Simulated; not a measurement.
# BeSnSb2: a single-point run

The task is a single-point run on BeSnSb2. The structure is shown as the input types it. The cell is built on a prototype (ordering on wurtzite) and needn't be the phase found in nature.

Program: an electronic-structure code. Level of theory: density functional or hybrid calculation with the settings of its input, plane waves (as first typed). These are calculated values, not measurements.

2 further runs of the same task are left out: 2 for a known fault of the program.

### Step 1. The starting structure

The structure is trigonal, space group P3m1 (No. 156). Conventional cell: a = 4.276 Å, b = 4.276 Å, c = 7.163 Å, α = 90.00°, β = 90.00°, γ = 120.00°. Be (site symmetry 3m) has 4 Sb at 2.51 to 2.57 Å as nearest neighbours. Sn (site symmetry 3m) is surrounded by 4 Sb at 2.80 to 2.82 Å. Around Sb (site symmetry 3m) lie 1 Be at 2.57 Å and 3 Sn at 2.82 Å. Around Sb (site symmetry 3m) lie 3 Be at 2.51 Å and 1 Sn at 2.80 Å.

As a file:

```cif
data_structure
_symmetry_space_group_name_H-M 'P 1'
_symmetry_Int_Tables_number 1
_cell_length_a 4.2762
_cell_length_b 4.2762
_cell_length_c 7.1630
_cell_angle_alpha 90.000
_cell_angle_beta 90.000
_cell_angle_gamma 120.000
_cell_volume 113.44
loop_
_atom_site_label
_atom_site_type_symbol
_atom_site_fract_x
_atom_site_fract_y
_atom_site_fract_z
_atom_site_occupancy
Be1 Be 0.33333 0.66667 0.97590 1
Sn1 Sn 0.66667 0.33333 0.52474 1
Sb1 Sb 0.33333 0.66667 0.33418 1
Sb2 Sb 0.66667 0.33333 0.91518 1
```

### Step 2. Running it

Contents of input.yaml:

```yaml
crystal:
  lattice:
    - [4.2762319245, 0.0, 0.0]
    - [-2.1381159622, 3.7033254791, 0.0]
    - [0.0, 0.0, 7.1630085517]
  atoms:
    - { symbol: Be, position: [0.3333333333, 0.6666666667, -0.0240960662] }
    - { symbol: Sn, position: [0.6666666667, 0.3333333333, 0.5247372247] }
    - { symbol: Sb, position: [0.3333333333, 0.6666666667, 0.3341820262] }
    - { symbol: Sb, position: [0.6666666667, 0.3333333333, 0.9151768154] }
kpoints:
  mp_grid: { grid: [6, 6, 4] }
hamiltonian:
  xc: pbesol
scf:
  occupations: { method: cold, width: 1.5 }
  n_extra_bands: 5
output:
  forces: true
  stress: true
  eigenvalues: true
```

Started as:

```console
$ dft run input.yaml --threads 4 --pin off --max-ram 3686MiB --backend cpu --events-out ev --progress --plain --runs-dir out
```

What happens when this is run?

The program finished normally. That alone doesn't make the input a sound one.

Look at the input: scf.occupations.method is cold; scf.occupations.width is 1.5. Occupations are smeared over electronvolts, wider than many features of the bands.

The test: set scf.occupations.method to fermi_dirac and scf.occupations.width to 0.02.

Of two timed runs behind this (inputs of 4 atoms), the shorter needed 3.6 s of wall time and the longer 4 s, on 4 threads of Arm Neoverse N1. For example: PBEsol single point, 4 s. The hosts were shared, so the times are rough. The program was a development build.
